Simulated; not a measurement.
Crystal: GdO.

```
CELL_PARAMETERS angstrom
3.11330 0.00000 0.00000
-1.55665 2.69620 0.00000
0.00000 0.00000 3.03843
ATOMIC_POSITIONS crystal
Gd 0.00000 0.00000 0.00000
O 0.66667 0.33333 0.50000
```

The cell comes from a database or a generator and needn't be the stable form of this composition.

| Property | Result |
| --- | --- |
| Program | unnamed code |
| Task | relaxation of cell and atoms |
| Functional | HSE06 |
| Potentials or basis | built-in PAW |
| Cutoff | 420 eV (not typed: the program's choice for these potentials) |
| k mesh | 5 × 5 × 5 |
| Occupations | fermi-dirac, width 0.05 eV |
| Spin | collinear spin, ferromagnetic start |
| Starting moments | [7.0, 0.0] μB |

At the start: volume 12.75 Å³/atom.

Q: Where does the relaxation end?

A: It ends after 9 steps and the volume is 15.27 Å³/atom (+19.8 %); space group P-6m2 (No. 187, to 0.05 Å); moment 7.98 μB per cell.

Step by step:
```csv
step,energy change (eV),largest force (eV/Å),volume (Å³)
1,0.0000,0.0000,25.50
2,-0.4017,0.0000,29.12
3,-0.4137,0.0000,30.13
4,-0.4199,0.0000,30.24
5,-0.4201,0.0000,30.19
6,-0.4494,0.0000,30.19
7,-0.4505,0.0000,30.50
8,-0.4504,0.0000,30.54
9,-0.4511,0.0000,30.54
```

Final structure:
```yaml
crystal:
  lattice:
    - [3.31613, 0.00000, 0.00000]
    - [-1.65807, 2.87185, 0.00000]
    - [0.00000, 0.00000, 3.20707]
  atoms:
    - { symbol: Gd, position: [0.00000, 0.00000, 0.00000] }
    - { symbol: O, position: [0.66667, 0.33333, 0.50000] }
```

Caveat: the k mesh is coarse (spacing up to 0.47 Å⁻¹), so the values aren't converged, least of all with exact exchange; the magnetic or orbital state may not be the lowest; the electronic state changed during the relaxation; the volume moved by over 15 %; the plane-wave basis is chosen anew once the cell has moved, so the energies of steps on either side of that aren't comparable; the pressure holds a Pulay correction of +0.3 GPa for the finite cutoff; a cell with one magnetic atom can't hold antiferromagnetic order, which such compounds often take; the PAW data sets come from PBE, with cores solved anew for the run's functional, which leaves a small shift of forces and pressure.

The HSE06 cell relaxation behind this (2 atoms in its input) took 2.5 min of wall time on one NVIDIA H100 GPU, with 2 threads of AMD EPYC 7R13 (Zen 3). The host was shared with other jobs. The program was a development build.
